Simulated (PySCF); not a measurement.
# C₅F₁₂NO₄S₂−: NMR shifts, electronic excitations

What do calculations give for the NMR shifts, electronic excitations of C₅F₁₂NO₄S₂− (`O=S(=O)([N-]S(=O)(=O)C(F)(F)C(F)(F)C(F)(F)F)C(F)(F)C(F)(F)F`)?

Programs: PySCF 2.14.0, with routines of our own; each step states its level. All values are computed. Atoms count from 0.

1 further run of the same task is left out (for a known fault of the program).

## 1. The system as given

24 atoms, charge -1, multiplicity 1; geometry from: GFN2-xTB.

## 2. NMR shifts: GIAO OPBE/pcseg-1

What the job is given:

```
{"job": {"kind": "nmr", "basis": "pcseg-1", "pop": false, "xc": "OPBE", "scf": {"guess": "random", "max_cycle": 59}}, "charge": -1, "multiplicity": 1}
O      1.020926    -1.464893    -1.361754
S      1.689535    -1.007206    -0.190790
O      2.589308    -1.914814     0.450403
N      0.815026    -0.240031     0.870441
S     -0.447282     0.516730     0.327420
O     -0.941840     1.478249     1.261848
O     -0.431046     0.887264    -1.049602
C     -1.798284    -0.843268     0.464639
F     -2.084725    -0.986145     1.781599
F     -1.339990    -2.044956     0.058893
C     -3.092371    -0.520725    -0.286510
F     -4.051893    -1.458674    -0.031079
F     -2.903921    -0.553969    -1.615322
C     -3.710858     0.851683     0.085598
F     -4.977738     0.898484    -0.367779
F     -3.783838     1.040929     1.396722
F     -3.080189     1.871558    -0.468299
C      2.872366     0.388735    -0.787781
F      2.334885     1.602506    -0.535495
F      3.074030     0.316508    -2.121430
C      4.222936     0.306779    -0.076758
F      4.915508    -0.769795    -0.438881
F      5.017496     1.362271    -0.354993
F      4.084918     0.294639     1.244831
```

Level: GIAO OPBE/pcseg-1 NMR shielding, non-relativistic, gas phase.

Run with:

```sh
$ OMP_NUM_THREADS=1 python large_run.py task.json out
```

The driver reads the jobs from task.json and runs them one after another.

The program printed:

```text
start from random orthonormal orbitals
final grid: 252021 points
cycle   1  E = -2277.4840657727  dE = -1.137e+03  |g| = 1.877e+01  |ddm| = 5.208e+02
cycle   2  E = -1220.9754759299  dE =  1.057e+03  |g| = 3.912e+01  |ddm| = 1.639e+02
cycle   3  E = -2318.8312697988  dE = -1.098e+03  |g| = 1.801e+01  |ddm| = 1.344e+02
cycle   4  E = -2289.2546213380  dE =  2.958e+01  |g| = 1.876e+01  |ddm| = 1.106e+02
cycle   5  E = -1976.0701114207  dE =  3.132e+02  |g| = 2.593e+01  |ddm| = 2.809e+02
cycle   6  E = -2516.3767005246  dE = -5.403e+02  |g| = 7.999e+00  |ddm| = 2.649e+02
cycle   7  E = -2423.5094261777  dE =  9.287e+01  |g| = 1.746e+01  |ddm| = 3.036e+01
cycle   8  E = -2521.2979786711  dE = -9.779e+01  |g| = 6.628e+00  |ddm| = 2.562e+01
cycle   9  E = -2507.1907392412  dE =  1.411e+01  |g| = 8.993e+00  |ddm| = 1.486e+01
cycle  10  E = -2523.0011366582  dE = -1.581e+01  |g| = 5.462e+00  |ddm| = 1.429e+01
[... 4 cycles left out ...]
cycle  15  E = -2539.2025194906  dE = -4.363e-02  |g| = 2.796e-01  |ddm| = 6.648e-01
cycle  16  E = -2539.2156161261  dE = -1.310e-02  |g| = 1.029e-01  |ddm| = 3.328e-01
cycle  17  E = -2539.2168511272  dE = -1.235e-03  |g| = 7.008e-02  |ddm| = 1.565e-01
cycle  18  E = -2539.2177654052  dE = -9.143e-04  |g| = 1.642e-02  |ddm| = 7.497e-02
cycle  19  E = -2539.2178059111  dE = -4.051e-05  |g| = 8.056e-03  |ddm| = 2.087e-02
cycle  20  E = -2539.2178174289  dE = -1.152e-05  |g| = 2.550e-03  |ddm| = 9.245e-03
cycle  21  E = -2539.2178133841  dE =  4.045e-06  |g| = 1.656e-03  |ddm| = 3.708e-03
cycle  22  E = -2539.2178181720  dE = -4.788e-06  |g| = 1.101e-03  |ddm| = 2.266e-03
cycle  23  E = -2539.2178175603  dE =  6.117e-07  |g| = 2.506e-04  |ddm| = 1.214e-03
cycle  24  E = -2539.2178175090  dE =  5.131e-08  |g| = 7.585e-05  |ddm| = 2.535e-04
converged SCF energy = -2539.2178175090

GIAO shielding tensors (ppm)
atom      isotropic    diamagn.    paramagn.     s11        s22        s33       span
  0 O      117.803     400.129    -282.326    101.106    119.617    132.688     31.582
  1 S      228.774    1054.318    -825.543     96.548    221.988    367.786    271.238
  2 O      130.930     393.025    -262.095    101.667    122.704    168.421     66.753
  3 N      102.785     334.860    -232.075     88.814     92.874    126.667     37.853
  4 S      222.227    1056.079    -833.852     94.067    223.627    348.987    254.919
  5 O      130.738     397.210    -266.473    104.631    130.527    157.054     52.423
  6 O      120.856     401.008    -280.152    101.690    115.724    145.154     43.464
  7 C       65.150     251.245    -186.095     48.760     70.893     75.797     27.036
  8 F      291.175     473.435    -182.260    203.221    328.980    341.324    138.103
  9 F      297.524     477.507    -179.982    225.661    325.515    341.396    115.736
 10 C       71.074     244.850    -173.777     52.160     72.135     88.927     36.767
 11 F      306.658     466.288    -159.630    211.317    342.718    365.938    154.621
 12 F      304.493     474.651    -170.158    209.829    333.294    370.357    160.528
 13 C       63.281     242.767    -179.487     50.320     66.157     73.365     23.045
 14 F      265.920     463.157    -197.237    192.472    255.507    349.781    157.309
 15 F      259.543     473.083    -213.540    191.179    265.212    322.237    131.058
 16 F      255.352     476.162    -220.811    191.828    261.418    312.809    120.981
 17 C       66.202     247.833    -181.632     52.308     71.754     74.543     22.235
 18 F      282.721     477.669    -194.948    208.642    312.136    327.386    118.744
 19 F      301.456     471.391    -169.935    232.850    325.847    345.672    112.822
 20 C       62.585     248.296    -185.711     51.877     64.423     71.454     19.577
 21 F      261.719     467.471    -205.753    189.974    265.879    329.303    139.329
 22 F      263.159     466.008    -202.849    187.807    249.117    352.554    164.747
 23 F      261.139     475.688    -214.548    193.982    261.591    327.845    133.863
```

Run time: 1.9 min. Hardware: 1 thread of Intel Xeon Platinum 8259CL at 2.50GHz, shared host; peak memory 0.61 GiB.

Despite a poor start guess, the SCF converged in 24 cycles.

Shifts follow as δ = σ(reference) − σ, with reference shieldings (ppm) from runs at the same level and on the same kind of geometry: 13C TMS 196.0, 19F CFCl3 157.5, 15N NH3 268.3, 17O H2O 336.3. The references are single molecules in the gas phase, so shifts against H2O, NH3, PH3, H3PO4 or CFCl3 are not on the usual liquid scales and can be off by tens of ppm. Atoms listed in one row are averaged.

```csv
atoms,environment,σ (ppm),δ (ppm)
C20,CF3 carbon,62.6,133.4
C13,CF3 carbon,63.3,132.7
C7,fully substituted sp3 carbon bonded to 2 F and S,65.1,130.8
C17,fully substituted sp3 carbon bonded to 2 F and S,66.2,129.8
C10,fully substituted sp3 carbon bonded to 2 F,71.1,124.9
"O0, O2",S=O oxygen,124.4,212.0
"O5, O6",S=O oxygen,125.8,210.5
S4,sulfonyl sulfur,222,–
S1,sulfonyl sulfur,229,–
N3,nitrogen bonded to 2 S,102.8,165.6
"F14, F15, F16",fluorine of a CF3 group,260.3,-102.8
"F21, F22, F23",fluorine of a CF3 group,262.0,-104.5
"F18, F19",fluorine of a CF2 group,292.1,-134.6
"F8, F9",fluorine of a CF2 group,294.3,-136.9
"F11, F12",fluorine of a CF2 group,305.6,-148.1
```

## 3. NMR shifts: GIAO B97-D/pcSseg-1

The job, as its differences from that of step 2:

```diff
@@ -1,2 +1,2 @@
-{"job": {"kind": "nmr", "basis": "pcseg-1", "pop": false, "xc": "OPBE", "scf": {"guess": "random", "max_cycle": 59}}, "charge": -1, "multiplicity": 1}
+{"job": {"kind": "nmr", "basis": "pcSseg-1", "pop": false, "xc": "B97-D"}, "charge": -1, "multiplicity": 1}
 O      1.020926    -1.464893    -1.361754
```

Level: GIAO B97-D/pcSseg-1 NMR shielding, non-relativistic, gas phase.

The program printed:

```text
start: PBE on a coarse grid of 25929 points
cycle   1  E = -2537.0710904096  dE =  5.942e+00  |g| = 2.498e+00  |ddm| = 5.289e+00
cycle   2  E = -2528.2563742893  dE =  8.815e+00  |g| = 6.999e+00  |ddm| = 7.929e+00
cycle   3  E = -2537.8497144498  dE = -9.593e+00  |g| = 1.134e+00  |ddm| = 7.164e+00
cycle   4  E = -2538.0341239924  dE = -1.844e-01  |g| = 6.462e-01  |ddm| = 1.504e+00
cycle   5  E = -2538.0921759298  dE = -5.805e-02  |g| = 3.000e-01  |ddm| = 7.359e-01
cycle   6  E = -2538.1098142184  dE = -1.764e-02  |g| = 9.814e-02  |ddm| = 3.640e-01
cycle   7  E = -2538.1112833566  dE = -1.469e-03  |g| = 4.541e-02  |ddm| = 1.007e-01
cycle   8  E = -2538.1116383169  dE = -3.550e-04  |g| = 1.393e-02  |ddm| = 4.660e-02
cycle   9  E = -2538.1116727232  dE = -3.441e-05  |g| = 4.055e-03  |ddm| = 1.473e-02
final grid: 252021 points
cycle  10  E = -2539.4677509045  dE =  5.837e-03  |g| = 3.215e-01  |ddm| = 4.770e-01
cycle  11  E = -2539.4186261680  dE =  4.912e-02  |g| = 6.374e-01  |ddm| = 5.573e-01
cycle  12  E = -2539.4810133256  dE = -6.239e-02  |g| = 8.468e-02  |ddm| = 4.328e-01
cycle  13  E = -2539.4821048485  dE = -1.092e-03  |g| = 3.676e-02  |ddm| = 9.373e-02
cycle  14  E = -2539.4823452746  dE = -2.404e-04  |g| = 7.221e-03  |ddm| = 3.161e-02
cycle  15  E = -2539.4823506353  dE = -5.361e-06  |g| = 2.937e-03  |ddm| = 7.978e-03
cycle  16  E = -2539.4823579683  dE = -7.333e-06  |g| = 7.713e-04  |ddm| = 2.550e-03
cycle  17  E = -2539.4823561504  dE =  1.818e-06  |g| = 3.234e-04  |ddm| = 8.408e-04
cycle  18  E = -2539.4823579225  dE = -1.772e-06  |g| = 5.456e-05  |ddm| = 2.768e-04
converged SCF energy = -2539.4823579225

GIAO shielding tensors (ppm)
atom      isotropic    diamagn.    paramagn.     s11        s22        s33       span
  0 O       96.330     407.016    -310.687     75.403    106.241    107.346     31.943
  1 S      209.168    1055.946    -846.779     86.614    198.600    342.289    255.675
  2 O      111.820     398.181    -286.362     84.639     97.229    153.591     68.951
  3 N       82.211     341.054    -258.843     64.781     67.500    114.353     49.572
  4 S      205.311    1058.787    -853.476     83.942    201.068    330.924    246.983
  5 O      110.163     402.994    -292.831     86.747    103.479    140.263     53.517
  6 O       96.330     408.317    -311.987     69.051     99.161    120.779     51.728
  7 C       54.888     251.895    -197.007     39.572     61.131     63.963     24.391
  8 F      284.551     473.943    -189.392    192.058    324.934    336.661    144.603
  9 F      293.161     478.614    -185.453    216.690    319.200    343.593    126.903
 10 C       62.266     248.025    -185.760     44.073     63.782     78.943     34.870
 11 F      303.172     465.228    -162.056    203.645    338.984    366.886    163.241
 12 F      297.110     475.944    -178.834    197.335    326.772    367.222    169.887
 13 C       51.676     243.613    -191.937     39.506     54.515     61.007     21.501
 14 F      258.243     461.619    -203.376    178.657    247.704    348.367    169.710
 15 F      248.905     473.363    -224.458    176.353    253.815    316.547    140.194
 16 F      244.707     477.903    -233.196    177.919    251.330    304.872    126.953
 17 C       56.473     247.871    -191.398     43.050     60.697     65.671     22.621
 18 F      276.823     479.770    -202.947    201.169    306.726    322.575    121.407
 19 F      295.686     471.175    -175.489    223.629    323.248    340.181    116.552
 20 C       50.821     247.582    -196.761     41.256     51.669     59.539     18.284
 21 F      252.282     466.344    -214.062    175.321    256.255    325.271    149.950
 22 F      255.291     464.720    -209.429    173.979    241.548    350.344    176.365
 23 F      250.980     476.725    -225.745    179.948    250.196    322.794    142.846
```

It took 71 s on 1 thread of Intel Xeon Platinum 8259CL at 2.50GHz, shared host; peak memory 0.62 GiB.

(Continued in part 2 of 2.)
